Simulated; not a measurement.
# CH5AlS: energies of removing a hydrogen from a Python script

Aim: energies of removing a hydrogen, for CH5AlS, run from a script. SMILES: C[S][AlH2].

Program: an electronic-structure code through its Python package. Level of theory: PBE0/def2-SVPD. These are calculated values, not measurements.

## Step 1: The system

Bond lengths: C1–S2 1.787 Å, S2–Al3 2.257 Å, C1–H4 1.070 Å, C1–H5 1.096 Å, C1–H6 1.187 Å, Al3–H7 1.655 Å, Al3–H8 1.558 Å. Angles: C1–S2–Al3 92.6°, S2–C1–H4 113.2°, S2–C1–H5 114.4°, S2–C1–H6 107.8°, H4–C1–H5 107.9°, H4–C1–H6 107.7°, H5–C1–H6 105.4°, S2–Al3–H7 119.6°, S2–Al3–H8 122.7°, H7–Al3–H8 117.7°.

The script holds or builds the structure itself.

## Step 2: The script

File ch5als.py:

```python
# -*- coding: utf-8 -*-
import dft
from ase import Atoms


def single_point(molecule, charge=0, unpaired=0):
    calc = (
        molecule.calculation()
        .basis(gaussian="def2-SVPD")
        .functional("pbe0")
    )
    if charge:
        calc = calc.charge(charge)
    if unpaired:
        calc = calc.spin("collinear", total=unpaired)
    report = calc.run(threads=1, pin="off").report
    if report["published_state_doubts"]:
        print("  doubts:", report["published_state_doubts"])
    return report["free_energy_ev"]

def without(molecule, index):
    rest = dft.Crystal.molecule()
    for i, site in enumerate(molecule.cartesian_sites):
        if i != index:
            rest = rest.atom(site.symbol, site.position_ang)
    return rest


def main():
    atoms = Atoms(["C", "S", "Al", "H", "H", "H", "H", "H"], positions=[
        [-0.7447, 0.9566, -0.4271],
        [-0.5306, 0.3975, 1.2561],
        [0.9013, -1.2355, 0.6403],
        [-1.1455, 0.2043, -1.0732],
        [0.1662, 1.3494, -0.8923],
        [-1.5089, 1.8645, -0.4141],
        [2.5244, -0.9195, 0.5809],
        [0.43, -2.6745, 0.2736],
    ])
    system = dft.Crystal.molecule_from_ase(atoms)

    whole = single_point(system, 0)
    hydrogen = single_point(dft.Crystal.molecule().atom("H", (0, 0, 0)), 0, 1)
    print(f"E(molecule) = {whole:.5f} eV, E(H) = {hydrogen:.5f} eV")
    for index in [5, 7]:
        radical = single_point(without(system, index), 0, 1)
        print(f"H{index}: homolysis {(radical + hydrogen - whole):.3f} eV")
        anion = single_point(without(system, index), -1)
        print(f"H{index}: loss of a proton {(anion - whole):.3f} eV")


if __name__ == "__main__":
    main()
```

## Step 3: What the engine is handed

The engine receives this input (first run):

```yaml
crystal:
  periodic: [false, false, false]
  atoms:
    - { symbol: C, position_ang: [-0.7447, 0.9566, -0.4271] }
    - { symbol: S, position_ang: [-0.5306, 0.3975, 1.2561] }
    - { symbol: Al, position_ang: [0.9013, -1.2355, 0.6403] }
    - { symbol: H, position_ang: [-1.1455, 0.2043, -1.0732] }
    - { symbol: H, position_ang: [0.1662, 1.3494, -0.8923] }
    - { symbol: H, position_ang: [-1.5089, 1.8645, -0.4141] }
    - { symbol: H, position_ang: [2.5244, -0.9195, 0.5809] }
    - { symbol: H, position_ang: [0.43, -2.6745, 0.2736] }
basis:
  gaussian:
    orbitals: def2-SVPD
hamiltonian:
  xc: pbe0
```

## Step 4: The run

Run with:

```sh
> python ch5als.py
```

What it wrote:

```text
E(molecule) = -18536.47501 eV, E(H) = -13.61361 eV
H5: homolysis 4.496 eV
H5: loss of a proton 16.655 eV
H7: homolysis 3.478 eV
H7: loss of a proton 16.238 eV
```

Wall time 19 s (1 thread of Arm Neoverse V2, shared host); peak memory 0.31 GiB.

## Step 5: Inputs of later runs

The engine's inputs for some of the other runs:

Run 3, against run 1:

```diff
@@ -9 +8,0 @@
-    - { symbol: H, position_ang: [-1.5089, 1.8645, -0.4141] }
@@ -16,0 +16,3 @@
+magnetization:
+  spin_polarized: true
+  initial_magnetization: 1.0
```

Run 4, against run 1:

```diff
@@ -9 +8,0 @@
-    - { symbol: H, position_ang: [-1.5089, 1.8645, -0.4141] }
@@ -16,0 +16 @@
+total_charge: -1.0
```

Run 6, against run 1:

```diff
@@ -11 +10,0 @@
-    - { symbol: H, position_ang: [0.43, -2.6745, 0.2736] }
@@ -16,0 +16 @@
+total_charge: -1.0
```

## Step 6: What the script built

Run 6 starts from these 7 atoms:

```xyz
7

C    -0.745    0.957   -0.427
S    -0.531    0.398    1.256
Al    0.901   -1.236    0.640
H    -1.145    0.204   -1.073
H     0.166    1.349   -0.892
H    -1.509    1.865   -0.414
H     2.524   -0.919    0.581
```

## Step 7: The engine's runs

One row for each of the 6 runs:

```
run             system  unpaired or total moment  energy (eV)  <S²>  SCF cycles  CPU time (s)
  1             CH5AlS                   not set  -18536.4750  0.00          15             3
  2                  H                         1     -13.6136  0.75           7          0.04
  3             CH4AlS                         1  -18518.3652  0.76          18           4.9
  4  CH4AlS, charge -1                   not set  -18519.8196  0.00          18           2.7
  5             CH4AlS                         1  -18519.3834  0.75          18           5.2
  6  CH4AlS, charge -1                   not set  -18520.2375  0.00          17           2.8
```

Totals carry meaning only in balanced differences at one level of theory.

## Step 8: What came out

| quantity | value |
| --- | --- |
| weakest bond to hydrogen among those tried (homolysis) | H7 (counted from 0), 3.478 eV |
| easiest loss of a proton among those tried | H7, 16.238 eV |
| runs compared | 6 |

**Reading.** Atoms are numbered as in the script, from 0. The fragments aren't relaxed and zero-point energy is left out, so these aren't bond dissociation enthalpies. Losing a bare proton in the gas phase costs far more than homolysis, as charges must be parted. All 6 runs converged (7 to 18 cycles). The geometry is a force-field or estimated start, not a minimum of this method, and the basis set is short of its limit. All parts are taken at fixed geometry, without zero-point energy.
